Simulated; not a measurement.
# CH6BClSSi: vertical energies of changing the electron count, by script

What does it cost to change the electron count of CH6BClSSi? The task is vertical energies of changing the electron count, for CH6BClSSi.

Computed with an electronic-structure code through its Python package. Level of theory: CAM-B3LYP/def2-SVPD.

## Step 1: Starting point

Bond lengths: C1–S2 1.772 Å, S2–Si3 2.122 Å, Si3–B4 1.934 Å, B4–Cl5 1.891 Å, C1–H6 1.172 Å, C1–H7 1.117 Å, C1–H8 1.144 Å, Si3–H9 1.486 Å, Si3–H10 1.484 Å, B4–H11 1.154 Å. Angles (14 of 16 angles, heavy atoms first): C1–S2–Si3 92.9°, S2–Si3–B4 113.2°, Si3–B4–Cl5 116.8°, S2–C1–H6 109.8°, S2–C1–H7 113.3°, S2–C1–H8 113.9°, S2–Si3–H9 112.2°, S2–Si3–H10 110.9°, B4–Si3–H9 105.4°, B4–Si3–H10 106.3°, Si3–B4–H11 124.8°, Cl5–B4–H11 117.7°, H6–C1–H7 105.3°, H6–C1–H8 105.3°.

The script holds or builds the structure itself.

## Step 2: The script

ip.py

```python
import dft as az
from ase import Atoms


def energy(molecule, charge=0, unpaired=0):
    calc = molecule.calculation().basis(gaussian="def2-SVPD").functional("cam_b3lyp")
    if charge:
        calc = calc.charge(charge)
    if unpaired:
        calc = calc.spin("collinear", total=unpaired)
    report = calc.run(threads=1).report
    if report["published_state_doubts"]:
        print("  doubts:", report["published_state_doubts"])
    return report["free_energy_ev"]


def main() -> None:
    atoms = Atoms(["C", "S", "Si", "B", "Cl", "H", "H", "H", "H", "H", "H"], positions=[
        (-1.1086, 0.9219, -1.0882),
        (-0.8583, -0.8215, -1.2802),
        (0.9453, -0.7959, -0.1617),
        (0.6698, -0.4499, 1.7207),
        (-0.5198, -1.6009, 2.6348),
        (-2.0883, 1.2457, -1.6437),
        (-1.2568, 1.2328, -0.0254),
        (-0.2775, 1.5627, -1.5425),
        (1.8771, 0.2646, -0.6245),
        (1.6392, -2.1045, -0.2483),
        (1.0434, 0.4881, 2.2796),
    ])
    system = az.Crystal.molecule_from_ase(atoms)

    parent = energy(system, 0, 0)
    cation = energy(system, 1, 1)
    print(f"E(N)   = {parent:.5f} eV")
    print(f"E(N-1) = {cation:.5f} eV  (1 unpaired)")
    print(f"vertical ionisation energy {cation - parent:.3f} eV")
    anion = energy(system, -1, 1)
    print(f"E(N+1) = {anion:.5f} eV  (1 unpaired)")
    print(f"vertical electron affinity {parent - anion:.3f} eV" + ("" if anion < parent else " (unbound in this basis)"))
    print(f"fundamental gap IP - EA = {cation + anion - 2 * parent:.3f} eV")


if __name__ == "__main__":
    main()
```

## Step 3: What the engine is handed

The package turns the script's settings into the engine's input (first run):

```yaml
crystal:
  periodic: [false, false, false]
  atoms:
    - { symbol: C, position_ang: [-1.1086, 0.9219, -1.0882] }
    - { symbol: S, position_ang: [-0.8583, -0.8215, -1.2802] }
    - { symbol: Si, position_ang: [0.9453, -0.7959, -0.1617] }
    - { symbol: B, position_ang: [0.6698, -0.4499, 1.7207] }
    - { symbol: Cl, position_ang: [-0.5198, -1.6009, 2.6348] }
    - { symbol: H, position_ang: [-2.0883, 1.2457, -1.6437] }
    - { symbol: H, position_ang: [-1.2568, 1.2328, -0.0254] }
    - { symbol: H, position_ang: [-0.2775, 1.5627, -1.5425] }
    - { symbol: H, position_ang: [1.8771, 0.2646, -0.6245] }
    - { symbol: H, position_ang: [1.6392, -2.1045, -0.2483] }
    - { symbol: H, position_ang: [1.0434, 0.4881, 2.2796] }
basis:
  gaussian:
    orbitals: def2-SVPD
hamiltonian:
  xc: cam_b3lyp
```

## Step 4: Running it

On the command line:

```console
$ python ip.py
```

What it wrote:

```text
E(N)   = -33035.98308 eV
E(N-1) = -33026.80979 eV  (1 unpaired)
vertical ionisation energy 9.173 eV
E(N+1) = -33037.10562 eV  (1 unpaired)
vertical electron affinity 1.123 eV
fundamental gap IP - EA = 8.051 eV
```

Wall time 1.8 min (1 thread of Arm Neoverse N1, shared host); peak memory 0.88 GiB.

## Step 5: What changed from run to run

The engine's inputs for the other runs:

Run 2, against run 1:

```diff
@@ -19,0 +20,4 @@
+magnetization:
+  spin_polarized: true
+  initial_magnetization: 1.0
+total_charge: 1.0
```

Run 3, against run 1:

```diff
@@ -19,0 +20,4 @@
+magnetization:
+  spin_polarized: true
+  initial_magnetization: 1.0
+total_charge: -1.0
```

Lines on the test bed's own set-up are left out of the output.

## Step 6: The runs side by side

From the records of these 3 runs:

```csv
run,system,unpaired or total moment,energy (eV),<S²>,SCF cycles,CPU time (s)
1,CH6BClSSi,not set,-33035.9831,0.00,17,18
2,"CH6BClSSi, charge +1",1,-33026.8098,0.76,30,52
3,"CH6BClSSi, charge -1",1,-33037.1056,0.75,19,39
```

Totals carry meaning only in balanced differences at one level of theory.

## Step 7: Outcome

| quantity | value |
| --- | --- |
| vertical ionisation energy | 9.173 eV |
| vertical electron affinity | 1.123 eV |
| runs compared | 3 |

In words: The ionisation energy is a difference of two total energies at the neutral geometry. The anion lies below the neutral molecule at this geometry. At this unrelaxed geometry removing an electron costs 9.17 eV and adding one releases 1.12 eV. The geometry is a force-field or estimated start, not a minimum of this method, and the basis set is short of its limit. All parts are taken at fixed geometry, without zero-point energy. At an unrelaxed start these energies can be a whole eV from those at the minimum, and a small affinity can change sign.
